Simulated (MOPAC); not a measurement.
# PM6-DH+ run of ZnNH2Br (SMILES [NH2][Zn][Br])

What is the adiabatic ionisation energy of ZnNH2Br at PM6-DH+? 

The results are computed with MOPAC 23.2.5.

4 further runs of the same task are left out: 4 set aside as unsound or not needed.

**1. The molecule**

ZnNH2Br: 5 atoms, total charge 0, spin state singlet. SMILES: `[NH2][Zn][Br]`. All atoms were displaced at random from a relaxed shape. The run starts from this shape.

Bond lengths: N1–Zn2 1.810 Å, Zn2–Br3 2.240 Å, N1–H4 1.017 Å, N1–H5 1.014 Å. Angles: N1–Zn2–Br3 175.9°, Zn2–N1–H4 116.1°, Zn2–N1–H5 116.6°, H4–N1–H5 107.3°.

**2. A geometry optimisation at PM6-DH+**

Input file job.mop:

```
PM6-DH+ EF DISP BONDS GRADIENTS CHARGE=0 GNORM=0.02 CYCLES=300 AUX(PRECISION=6) THREADS=1
job BrH2NZn

N     -0.464462     0.757793    -0.442171
Zn     0.585226    -0.537979     0.261559
Br     2.010008    -2.065110     1.070718
H     -1.105414     0.465874    -1.175969
H     -0.993096     1.321017     0.214266
```

Launch:

```bash
mopac job.mop
```

job.out:

```text
MOPAC v23.2.5
PM6-DH+ CALCULATION RESULTS

 *  PM6-DH+    - CORRECT DISPERSION AND HYDROGEN BOND TERMS USING PM6-DH+
 *
 *
 *
 *                 CHARGE ON SYSTEM = 0
 *
 *
 *
 *  EF         - USE EF ROUTINE FOR MINIMUM SEARCH
 *  THREADS=1  - MULTI-THREADING NOT USED
 *  CYCLES=    - DO A MAXIMUM OF 300 STEPS
 *  GNORM      - EXIT WHEN GRADIENT NORM DROPS BELOW 0.020
 *  AUX        - OUTPUT AUXILIARY INFORMATION
 *  GRADIENTS  - ALL GRADIENTS TO BE PRINTED
 *  DISP       - PRINT DISPERSION AND HYDROGEN BOND ENERGIES
 *  BONDS      - FINAL BOND-ORDER MATRIX TO BE PRINTED
PM6-DH+ EF DISP BONDS GRADIENTS CHARGE=0 GNORM=0.02 CYCLES=300 AUX(PRECISION=6) THREADS=1
 job BrH2NZn

   ATOM   CHEMICAL          X               Y               Z
  NUMBER   SYMBOL      (ANGSTROMS)     (ANGSTROMS)     (ANGSTROMS)

     1       N         -0.46446200  *   0.75779300  *  -0.44217100  *
     2      Zn          0.58522600  *  -0.53797900  *   0.26155900  *
     3      Br          2.01000800  *  -2.06511000  *   1.07071800  *
     4       H         -1.10541400  *   0.46587400  *  -1.17596900  *
     5       H         -0.99309600  *   1.32101700  *   0.21426600  *

          CARTESIAN COORDINATES

    NO.       ATOM           X           Y           Z

     1         N         -0.4645      0.7578     -0.4422
     2        Zn          0.5852     -0.5380      0.2616
     3        Br          2.0100     -2.0651      1.0707
     4         H         -1.1054      0.4659     -1.1760
     5         H         -0.9931      1.3210      0.2143

 "Third-Generation Hydrogen-Bonding Corrections for Semiempirical QM Methods and Force Fields"

           Empirical Formula: H2 N Zn Br  =     5 atoms

      MOLECULAR POINT GROUP   :   Cs

      RHF CALCULATION, NO. OF DOUBLY OCCUPIED LEVELS = 8

          Geometry optimization using EF

          *********************************************
          *                                           *
          *                 WARNING                   *
          *                                           *
          *********************************************

          Dispersion parameters missing for Zinc

          *********************************************
          *                                           *
          *              END OF WARNING               *
          *                                           *
          *********************************************

          DIAGONAL MATRIX USED AS START HESSIAN

 CYCLE:     1 TIME:   0.008 TIME LEFT:  2.00D  GRAD.:    23.576 HEAT:  2.042345
 CYCLE:     2 TIME:   0.000 TIME LEFT:  2.00D  GRAD.:    19.872 HEAT:  1.352064
 CYCLE:     3 TIME:   0.000 TIME LEFT:  2.00D  GRAD.:    22.535 HEAT: 0.9669943
 CYCLE:     4 TIME:   0.008 TIME LEFT:  2.00D  GRAD.:    18.107 HEAT: 0.7245112
 CYCLE:     5 TIME:   0.000 TIME LEFT:  2.00D  GRAD.:    16.871 HEAT: 0.4346396
 CYCLE:     6 TIME:   0.000 TIME LEFT:  2.00D  GRAD.:     7.481 HEAT: 0.2128663
 CYCLE:     7 TIME:   0.000 TIME LEFT:  2.00D  GRAD.:     6.121 HEAT: 0.6528747E-01
 CYCLE:     8 TIME:   0.000 TIME LEFT:  2.00D  GRAD.:     4.784 HEAT: 0.2680545E-01
 CYCLE:     9 TIME:   0.008 TIME LEFT:  2.00D  GRAD.:     5.321 HEAT:-0.2710147E-01
 CYCLE:    10 TIME:   0.000 TIME LEFT:  2.00D  GRAD.:     4.234 HEAT:-0.1017281
 CYCLE:    11 TIME:   0.000 TIME LEFT:  2.00D  GRAD.:    11.953 HEAT:-0.1359950
 CYCLE:    12 TIME:   0.008 TIME LEFT:  2.00D  GRAD.:     6.203 HEAT:-0.1977544
 CYCLE:    13 TIME:   0.000 TIME LEFT:  2.00D  GRAD.:     2.069 HEAT:-0.2158266
 CYCLE:    14 TIME:   0.000 TIME LEFT:  2.00D  GRAD.:     1.161 HEAT:-0.2189405
 CYCLE:    15 TIME:   0.000 TIME LEFT:  2.00D  GRAD.:     0.964 HEAT:-0.2214325
 CYCLE:    16 TIME:   0.008 TIME LEFT:  2.00D  GRAD.:     1.178 HEAT:-0.2243159
 CYCLE:    17 TIME:   0.000 TIME LEFT:  2.00D  GRAD.:     1.290 HEAT:-0.2281764
 CYCLE:    18 TIME:   0.000 TIME LEFT:  2.00D  GRAD.:     0.739 HEAT:-0.2305837
 CYCLE:    19 TIME:   0.000 TIME LEFT:  2.00D  GRAD.:     0.369 HEAT:-0.2316359
 CYCLE:    20 TIME:   0.008 TIME LEFT:  2.00D  GRAD.:     0.144 HEAT:-0.2317270
 CYCLE:    21 TIME:   0.000 TIME LEFT:  2.00D  GRAD.:     0.085 HEAT:-0.2318126
 CYCLE:    22 TIME:   0.000 TIME LEFT:  2.00D  GRAD.:     0.046 HEAT:-0.2318472
 CYCLE:    23 TIME:   0.000 TIME LEFT:  2.00D  GRAD.:     0.023 HEAT:-0.2318686
 CYCLE:    24 TIME:   0.008 TIME LEFT:  2.00D  GRAD.:     0.019 HEAT:-0.2318630

     GRADIENT =  0.01913 IS LESS THAN CUTOFF =  0.02000

 -------------------------------------------------------------------------------
 PM6-DH+ EF DISP BONDS GRADIENTS CHARGE=0 GNORM=0.02 CYCLES=300 AUX(PRECISION=6) THREADS=1
 job BrH2NZn

     GEOMETRY OPTIMISED USING EIGENVECTOR FOLLOWING (EF).
     SCF FIELD WAS ACHIEVED

                              PM6-DH+ CALCULATION

          FINAL HEAT OF FORMATION =         -0.23186 KCAL/MOL =      -0.97011 KJ/MOL

          TOTAL ENERGY            =     -10693.39861 KCAL/MOL = ELECTRONIC ENERGY + CORE-CORE REPULSION
          ENERGY OF ATOMS         =      10693.42139 KCAL/MOL
                              SUM =          0.02277 KCAL/MOL
          DISPERSION ENERGY       =         -0.25464 KCAL/MOL
                              SUM =         -0.23186 KCAL/MOL = FINAL HEAT OF FORMATION

          TOTAL ENERGY            =       -463.70965 EV
          ELECTRONIC ENERGY       =       -914.49362 EV
          CORE-CORE REPULSION     =        450.78396 EV
          COSMO AREA              =         98.87 SQUARE ANGSTROMS
          COSMO VOLUME            =         76.41 CUBIC ANGSTROMS

          GRADIENT NORM           =          0.01913          =       0.00855 PER ATOM
          IONIZATION POTENTIAL    =          9.285283 EV
          HOMO LUMO ENERGIES (EV) =         -9.285 -0.706
          NO. OF FILLED LEVELS    =          8
          MOLECULAR WEIGHT        =        161.3065         POINT GROUP:  C2v

          MOLECULAR DIMENSIONS (Angstroms)

            Atom       Atom       Distance
            H     5   Br     3     4.52265
            H     4   Br     3     1.61104
            N     1    H     5     0.00152

          SCF CALCULATIONS        =         25

          WALL-CLOCK TIME         =      0.055 SECONDS
          COMPUTATION TIME        =      0.031 SECONDS

       FINAL  POINT  AND  DERIVATIVES

   PARAMETER     ATOM    TYPE            VALUE        GRADIENT
      1          1  N    CARTESIAN X    -0.496742      0.009651  KCAL/ANGSTROM
      2          1  N    CARTESIAN Y     0.607771      0.000697  KCAL/ANGSTROM
      3          1  N    CARTESIAN Z    -0.348764     -0.003109  KCAL/ANGSTROM
      4          2 Zn    CARTESIAN X     0.599972     -0.003601  KCAL/ANGSTROM
      5          2 Zn    CARTESIAN Y    -0.556936     -0.002583  KCAL/ANGSTROM
      6          2 Zn    CARTESIAN Z     0.269942      0.002839  KCAL/ANGSTROM
      7          3 Br    CARTESIAN X     1.971186      0.006429  KCAL/ANGSTROM
      8          3 Br    CARTESIAN Y    -2.010760      0.005092  KCAL/ANGSTROM
      9          3 Br    CARTESIAN Z     1.041999      0.002005  KCAL/ANGSTROM
     10          4  H    CARTESIAN X    -0.939078     -0.012065  KCAL/ANGSTROM
     11          4  H    CARTESIAN Y     0.578529     -0.003976  KCAL/ANGSTROM
     12          4  H    CARTESIAN Z    -1.255755     -0.000881  KCAL/ANGSTROM
     13          5  H    CARTESIAN X    -0.812197     -0.000410  KCAL/ANGSTROM
     14          5  H    CARTESIAN Y     1.436372      0.000774  KCAL/ANGSTROM
     15          5  H    CARTESIAN Z     0.134037     -0.000852  KCAL/ANGSTROM

   ATOM   CHEMICAL          X               Y               Z
  NUMBER   SYMBOL      (ANGSTROMS)     (ANGSTROMS)     (ANGSTROMS)

     1       N         -0.49674227  *   0.60777128  *  -0.34876356  *
     2      Zn          0.59997229  *  -0.55693556  *   0.26994207  *
     3      Br          1.97118571  *  -2.01075955  *   1.04199857  *
     4       H         -0.93907782  *   0.57852920  *  -1.25575488  *
     5       H         -0.81219710  *   1.43637246  *   0.13403699  *

                             CARTESIAN COORDINATES

   1    N       -0.496742268     0.607771276    -0.348763560
   2   Zn        0.599972289    -0.556935556     0.269942065
   3   Br        1.971185706    -2.010759555     1.041998565
   4    H       -0.939077821     0.578529195    -1.255754878
   5    H       -0.812197104     1.436372462     0.134036987

           Empirical Formula: H2 N Zn Br  =     5 atoms

      MOLECULAR POINT GROUP   :   C2v

                  EIGENVALUES
 -30.69819 -27.10287 -15.97741 -15.95624 -12.77222 -11.23654 -11.20168  -9.28528
  -0.70604  -0.53331   1.20887   3.58016   6.43679   7.30870 113.05182 113.05334
 113.11738 113.14252 113.21266

              NET ATOMIC CHARGES AND DIPOLE CONTRIBUTIONS

  ATOM NO.   TYPE          CHARGE      No. of ELECS.   s-Pop       p-Pop       d-Pop
    1          N          -0.547494        5.5475     1.41149     4.13600
    2         Zn           0.114409        1.8856     1.06413     0.82146
    3         Br          -0.035966        7.0360     1.95891     5.07585     0.00121
    4          H           0.234522        0.7655     0.76548
    5          H           0.234530        0.7655     0.76547
 DIPOLE           X         Y         Z       TOTAL
 POINT-CHG.    -0.677     0.713    -0.378     1.053
 HYBRID        -0.149     0.153    -0.081     0.228
 SUM           -0.826     0.866    -0.459     1.282

          ATOMIC ORBITAL ELECTRON POPULATIONS

     Atom    s        px        py        pz      x^2-y^2     xz        z^2       yz        xy
    1  N   1.41149   1.54160   1.33620   1.25821
    2 Zn   1.06413   0.34155   0.31986   0.16005
    3 Br   1.95891   1.63698   1.58910   1.84977   0.00009   0.00019   0.00012   0.00021   0.00060
    4  H   0.76548
    5  H   0.76547

          BONDING CONTRIBUTION OF EACH M.O.

  1.5330  0.4332  1.6662  2.0354  1.8213  0.1587  0.1934  0.6358 -2.1673 -0.2944
 -0.7942 -1.5167 -1.8510 -1.8494 -0.0000 -0.0000 -0.0001 -0.0003 -0.0035

            (VALENCIES)   BOND ORDERS

     1  N     (3.125)     2 Zn 1.212     4  H 0.918     5  H 0.918     3 Br 0.076

     2 Zn     (2.314)     1  N 1.212     3 Br 1.062     4  H 0.020     5  H 0.020

     3 Br     (1.148)     2 Zn 1.062     1  N 0.076

     4  H     (0.945)     1  N 0.918     2 Zn 0.020

     5  H     (0.945)     1  N 0.918     2 Zn 0.020

 *                    *
 * JOB ENDED NORMALLY *
 *                    *

 TOTAL JOB TIME:             0.05 SECONDS

 == MOPAC DONE ==
```

Wall time 0.08 s (1 thread of AMD EPYC 9R14 (Zen 4), shared host).

Step by step:

```tsv
step	energy from the first frame kept (eV)	largest force (eV/Å)
0	0.0000	0.7633
1	-0.0299	0.5576
2	-0.0466	0.6234
3	-0.0571	0.4991
4	-0.0697	0.4921
5	-0.0793	0.1896
6	-0.0857	0.1757
7	-0.0874	0.1452
8	-0.0897	0.1231
9	-0.0930	0.1149
10	-0.0945	0.4280
11	-0.0971	0.1830
12	-0.0979	0.0622
13	-0.0981	0.0309
14	-0.0982	0.0227
15	-0.0983	0.0391
16	-0.0985	0.0457
17	-0.0986	0.0254
18	-0.0986	0.0090
19	-0.0986	0.0031
20	-0.0986	0.0020
21	-0.0986	0.0014
22	-0.0986	0.0006
23	-0.0986	0.0006
```

After the run. Bond lengths: N1–Zn2 1.715 Å, Zn2–Br3 2.142 Å, N1–H4 1.010 Å, N1–H5 1.010 Å. Angles: N1–Zn2–Br3 180.0°, Zn2–N1–H4 125.8°, Zn2–N1–H5 125.8°, H4–N1–H5 108.5°.

[end of part 1 of 2]
